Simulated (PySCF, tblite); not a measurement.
# C5H13GeNO: geometry, infrared bands and NMR shifts

Wanted: the infrared bands and NMR shifts of C5H13GeNO (`C=C[C@@H](OC)[Ge@@H]([CH3])[NH2]`), by calculation.

Computed with tblite 0.8.0 and PySCF 2.14.0, with density-fitted response routines of our own, on a single molecule in the gas phase. Atoms count from 0, in the outputs and in this text.

## (1) Starting geometry

21 atoms, charge 0, multiplicity 1; geometry from: force field or distance geometry start.

Bonds of the start (Å): C0–C1 1.35, C1–C2 1.48, C2–O3 1.39, O3–C4 1.37, C2–Ge5 1.91, Ge5–C6 1.95, Ge5–N7 1.90, C0–H8 1.08, C0–H9 1.10, C1–H10 1.10, C2–H11 1.11, C4–H12 1.10, C4–H13 1.12, C4–H14 1.12, Ge5–H15 1.55, C6–H16 1.11, C6–H17 1.12, C6–H18 1.12, N7–H19 1.05, N7–H20 1.06.

## (2) Optimising the geometry with GFN2-xTB

What the job is given:

```
{"job": {"kind": "relax", "xc": "GFN2-xTB", "basis": "xTB"}, "charge": 0, "multiplicity": 1}
C     -1.052000    -2.390000     0.931400
C     -1.491000    -1.464000     0.048900
C     -0.772500    -0.184400    -0.162100
O     -1.250400     0.803900     0.694800
C     -1.793200     1.847200    -0.010300
Ge     1.115100    -0.291400     0.078300
C      1.992700     0.292200    -1.562600
N      1.716900     0.895000     1.428800
H     -0.160800    -2.234700     1.528800
H     -1.662500    -3.298500     1.018400
H     -2.406600    -1.698500    -0.512800
H     -0.984600     0.166900    -1.196400
H     -1.025800     2.291600    -0.665600
H     -2.200200     2.644000     0.657500
H     -2.658400     1.471700    -0.608000
H      1.615800    -1.718200     0.411600
H      1.557000     1.234300    -1.945400
H      1.918200    -0.487000    -2.356900
H      3.052700     0.511500    -1.288000
H      2.666500     1.248000     1.163900
H      1.814000     0.377100     2.345300
```

Run with:

```
$ OMP_NUM_THREADS=1 python probes_run.py task.json out
```

This one command runs all jobs of the session in turn.

**Question.** This job is followed by: GFN2-xTB harmonic vibrations, gas phase; GIAO PBE0/pcSseg-1 NMR shielding, non-relativistic, gas phase. Predict these results of the whole session: strongest single infrared mode (GFN2-xTB); zero-point energy (GFN2-xTB); 13C shifts against TMS (PBE0/pcSseg-1); 1H shifts against TMS (PBE0/pcSseg-1, means over atoms taken as alike); 17O shifts against H2O (PBE0/pcSseg-1); 73Ge shifts against GeMe4 (PBE0/pcSseg-1); 15N shifts against NH3 (PBE0/pcSseg-1).

As calculated:

| quantity | value |
| --- | --- |
| strongest single infrared mode (GFN2-xTB) | 1872 cm⁻¹, 495 km/mol |
| zero-point energy (GFN2-xTB) | 104.9 kcal/mol |
| 13C shifts against TMS (PBE0/pcSseg-1) | 143.6, 114.5, 82.6, 58.0, -3.9 ppm |
| 1H shifts against TMS (PBE0/pcSseg-1, means over atoms taken as alike) | 6.03, 5.38, 5.32, 4.65, 3.64, 3.46, 0.42, 0.08 ppm |
| 17O shifts against H2O (PBE0/pcSseg-1) | 13.8 ppm |
| 73Ge shifts against GeMe4 (PBE0/pcSseg-1) | -19 ppm |
| 15N shifts against NH3 (PBE0/pcSseg-1) | -3.2 ppm |

What this shows: Over 250 steps the energy fell by 1.015 eV; of the close pairs, C2–Ge5 changed most, 1.906 to 2.041 Å. All 57 modes are real, so the xTB geometry is a minimum. The strongest single mode, at 1872 cm⁻¹, moves mainly H15. GFN2-xTB is a fitted tight-binding method: band positions and strengths are rough. Its intensities can rank the bands wrongly. C1 (alkene CH) lies farthest downfield among carbon, at 143.6 ppm; the olefinic region. The most deshielded hydrogen is H10 (hydrogen on an alkene CH), at 6.03 ppm: attached to an sp2 carbon and in the plane of the double bond. Spin-orbit coupling is left out, which matters for shieldings and couplings at and beside the heavy atoms.

Wall times with 21 atoms in the input: PBE0/pcSseg-1 NMR shielding in PySCF, 52 s, on one thread of Arm Neoverse V2. Time covers all that its run computed. The hosts were shared, so the times are rough.
